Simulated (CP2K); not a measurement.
# C3H4IN (SMILES [H]/N=C(\I)C=C) at GFN1-xTB

Aim: the vertical ionisation energy of C3H4IN at GFN1-xTB, from 2 runs. 

The results are computed with CP2K 2026.2.

1 further run of the same task is left out (set aside as unsound or not needed).

**1. The system as given**

C3H4IN has 9 atoms, charge 0, and is taken as a singlet. SMILES: `[H]/N=C(\I)C=C`. The shape is that of a GFN2-xTB optimisation. This is one conformer, not always the lowest.

Bond lengths: C1–C2 1.325 Å, C2–C3 1.449 Å, C3–N4 1.236 Å, C3–I5 2.201 Å, C1–H6 1.076 Å, C1–H7 1.078 Å, C2–H8 1.082 Å, N4–H9 1.010 Å. Angles: C1–C2–C3 127.2°, C2–C3–N4 121.1°, C2–C3–I5 116.4°, N4–C3–I5 122.5°, C1–C2–H8 120.9°, C3–C2–H8 111.9°, C2–C1–H6 121.0°, C2–C1–H7 122.7°, C3–N4–H9 121.1°, H6–C1–H7 116.3°.

**2. Energy and gradient at GFN1-xTB**

gas.inp reads:

```
&GLOBAL
 PROJECT_NAME gas
 RUN_TYPE ENERGY_FORCE
 PRINT_LEVEL MEDIUM
&END GLOBAL
&FORCE_EVAL
 METHOD QS
 &DFT
  &QS
   METHOD XTB
   EPS_DEFAULT 1.0E-10
   &XTB
    GFN_TYPE TBLITE
    &TBLITE
     METHOD GFN1
    &END TBLITE
    CHECK_ATOMIC_CHARGES F
   &END XTB
  &END QS
  &POISSON
   PERIODIC NONE
   POISSON_SOLVER ANALYTIC
  &END POISSON
  &SCF
   SCF_GUESS ATOMIC
   EPS_SCF 1.0E-06
   MAX_SCF 150
   ADDED_MOS 2
   &DIAGONALIZATION
    ALGORITHM STANDARD
   &END DIAGONALIZATION
   &MIXING
    METHOD DIRECT_P_MIXING
    ALPHA 0.4
   &END MIXING
   &SMEAR ON
    METHOD FERMI_DIRAC
    ELECTRONIC_TEMPERATURE [K] 300
   &END SMEAR
  &END SCF
  &PRINT
   &MOMENTS
    PERIODIC F
    REFERENCE COM
    MAX_MOMENT 1
   &END MOMENTS
   &MO ON
    ENERGIES T
    OCCUPATION_NUMBERS T
    NDIGITS 6
    &EACH
     QS_SCF 0
    &END EACH
    ADD_LAST NUMERIC
   &END MO
   &HIRSHFELD OFF
   &END HIRSHFELD
  &END PRINT
 &END DFT
 &SUBSYS
  &CELL
   ABC 14.8 15.3 16.6
   PERIODIC NONE
  &END CELL
  &COORD
   C     -0.088960     0.889070     1.322650
   C     -0.421890    -0.126660     0.539130
   C      0.114470    -0.436320    -0.770440
   N     -0.262640    -1.434280    -1.395080
   I      1.616460     0.961020    -1.566680
   H     -0.552980     1.022740     2.284120
   H      0.650420     1.621860     1.044200
   H     -1.168000    -0.846780     0.849550
   H      0.113110    -1.650640    -2.307450
  &END COORD
  &TOPOLOGY
   &CENTER_COORDINATES
   &END CENTER_COORDINATES
  &END TOPOLOGY
 &END SUBSYS
 &PRINT
  &FORCES ON
  &END FORCES
 &END PRINT
&END FORCE_EVAL
```

Run with:

```sh
OMP_NUM_THREADS=1 cp2k.psmp -i gas.inp -o gas.out
```

Log:

```text
CP2K| version string:                                       CP2K version 2026.2
[...]
 GLOBAL| Method name                                                        CP2K
[...]
 GLOBAL| Run type                                                   ENERGY_FORCE
[...]
                             - Atoms:                                          9
[...]
                             - Spherical basis functions:                     33
[...]
 Number of electrons:                                                         28
[...]
  *** SCF run converged in    14 steps ***
[...]
  Fermi energy:                                                -0.33407680704336
[...]
 TB_DIPOLE| Moment [Debye]          0.11444403       0.40394641       0.32532489
 TB_DIPOLE| Derivative [a.u.]       0.00000000       0.00000000       0.00000000
[...]
 ENERGY| Total FORCE_EVAL ( QS ) energy [hartree]            -15.588030448143156
 FORCES| Atomic forces [hartree/bohr]
 FORCES|   Atom     x               y               z               |f|
 FORCES|      1 -1.08271482E-03 -7.87928915E-04  6.51136061E-04   1.48898674E-03
 FORCES|      2 -1.88755850E-03 -2.66200303E-03 -1.49888006E-04   3.26674206E-03
 FORCES|      3  2.10633956E-02  2.72506790E-02 -1.38635435E-03   3.44701047E-02
 FORCES|      4 -1.09777525E-02 -1.73658093E-02 -3.23432872E-03   2.07976745E-02
 FORCES|      5 -9.60019220E-03 -1.05452060E-02  3.18582949E-03   1.46121378E-02
 FORCES|      6 -1.26452662E-03  1.04278626E-03  3.54114120E-03   3.90206506E-03
 FORCES|      7  2.25951208E-03  1.49099083E-03 -1.88870057E-03   3.30085418E-03
 FORCES|      8 -2.88940251E-03 -1.40167617E-03  3.11364971E-03   4.47304789E-03
 FORCES|      9  4.37923945E-03  2.97816740E-03 -3.83248481E-03   6.53721340E-03
 FORCES| Sum     9.02056208E-17 -3.87277016E-16  5.42101086E-17
 FORCES| Total atomic force                                       4.01321912E-16
[...]
```

It took 0.22 s on 1 thread of Arm Neoverse V2, shared host.

**3. The doublet cation**

qs.inp reads:

```
&global
   project_name qs
   run_type ENERGY_FORCE
   print_level MEDIUM
&end global
&force_eval
   method Quickstep
   &dft
      charge 1
      multiplicity 2
      unrestricted_kohn_sham T
      &qs
         method XTB
         eps_default 1.0E-10
         &xtb
            gfn_type TBLITE
            &tblite
               method GFN1
            &end tblite
            check_atomic_charges F
         &end xtb
      &end qs
      &poisson
         periodic NONE
         poisson_solver ANALYTIC
      &end poisson
      &scf
         scf_guess ATOMIC
         eps_scf 1.0E-06
         max_scf 150
         added_mos 2
         &diagonalization
            algorithm STANDARD
         &end diagonalization
         &mixing
            method DIRECT_P_MIXING
            alpha 0.4
         &end mixing
         &smear ON
            method FERMI_DIRAC
            electronic_temperature [K] 300
         &end smear
      &end scf
      &print
         &moments
            periodic F
            reference COM
            max_moment 1
         &end moments
         &mo ON
            energies T
            occupation_numbers T
            ndigits 6
            &each
               qs_scf 0
            &end each
            add_last NUMERIC
         &end mo
         &hirshfeld OFF
         &end hirshfeld
      &end print
   &end dft
   &subsys
      &cell
         abc [angstrom] 14.8 15.3 16.6
         periodic NONE
      &end cell
      &coord
         C     -0.088960     0.889070     1.322650
         C     -0.421890    -0.126660     0.539130
         C      0.114470    -0.436320    -0.770440
         N     -0.262640    -1.434280    -1.395080
         I      1.616460     0.961020    -1.566680
         H     -0.552980     1.022740     2.284120
         H      0.650420     1.621860     1.044200
         H     -1.168000    -0.846780     0.849550
         H      0.113110    -1.650640    -2.307450
      &end coord
      &topology
         &center_coordinates
         &end center_coordinates
      &end topology
   &end subsys
   &print
      &forces ON
      &end forces
   &end print
&end force_eval
```

Run with:

```sh
OMP_NUM_THREADS=1 cp2k.psmp -i qs.inp -o qs.out
```

Log:

```text
CP2K| version string:                                       CP2K version 2026.2
[...]
 GLOBAL| Method name                                                        CP2K
[...]
 GLOBAL| Run type                                                   ENERGY_FORCE
[...]
                             - Atoms:                                          9
[...]
                             - Spherical basis functions:                     33
[...]
 Number of electrons:                                                         14
[...]
  *** SCF run converged in    38 steps ***
[...]
  Fermi energy:                                                -0.66458136995997
[...]
 TB_DIPOLE| Moment [Debye]         -3.28723177      -2.40861429       2.61203296
 TB_DIPOLE| Derivative [a.u.]       0.00000000       0.00000000       0.00000000
[...]
 ENERGY| Total FORCE_EVAL ( QS ) energy [hartree]            -15.047744300775943
 FORCES| Atomic forces [hartree/bohr]
 FORCES|   Atom     x               y               z               |f|
 FORCES|      1  1.36874016E-03  4.17027156E-03  2.94337256E-03   5.28470023E-03
 FORCES|      2 -1.33215732E-03 -5.14801612E-03 -4.61841065E-03   7.04318323E-03
 FORCES|      3 -6.34589216E-03  9.09169306E-03  2.27047218E-02   2.52672440E-02
 FORCES|      4  2.09582436E-02  1.53893305E-02 -1.69361518E-02   3.10308348E-02
 FORCES|      5 -9.75032678E-03 -1.49468896E-02 -2.43474285E-03   1.80112841E-02
 FORCES|      6 -1.61597094E-03  1.25334936E-03  4.25101202E-03   4.71734565E-03
 FORCES|      7  3.21574380E-03  3.21417283E-03 -9.10477533E-04   4.63690463E-03
 FORCES|      8 -2.53264940E-03 -1.88469656E-03  2.03359593E-03   3.75525053E-03
 FORCES|      9 -3.96573097E-03 -1.11392150E-02 -7.03291945E-03   1.37575830E-02
 FORCES| Sum    -8.41340886E-17  1.37043155E-16  1.45716772E-16
 FORCES| Total atomic force                                       2.17008637E-16
[...]
```

It took 0.28 s on 1 thread of Arm Neoverse V2, shared host.

**4. Summary of results**

At GFN1-xTB:

| quantity | value |
| --- | --- |
| singlet C3H4IN: total energy | -15.58803 Eh |
| singlet C3H4IN: dipole moment (from atomic charges alone) | 0.53 D |
| singlet C3H4IN: HOMO energy | -11.14 eV |
| singlet C3H4IN: LUMO energy | -8.19 eV |
| singlet C3H4IN: HOMO–LUMO gap | 2.95 eV |
| singlet C3H4IN: largest force on an atom | 1.773 eV/Å |
| doublet cation: total energy | -15.04774 Eh |
| doublet cation: HOMO energy (highest over α and β) | -18.14 eV |
| doublet cation: LUMO energy (lowest over α and β) | -18.03 eV |
| doublet cation: largest force on an atom | 1.596 eV/Å |
| vertical ionisation energy (to the doublet cation) | 14.702 eV |

The vertical ionisation energy comes to 14.70 eV (339 kcal/mol). The largest force (singlet C3H4IN) is 1.77 eV/Å: the shape isn't a stationary point for this species at this level. xTB total energies overstate such differences by several eV unless an empirical shift is taken off; none is applied here. The dipole (singlet C3H4IN) comes from point charges on the atoms alone, without atomic dipoles, so it is partial.
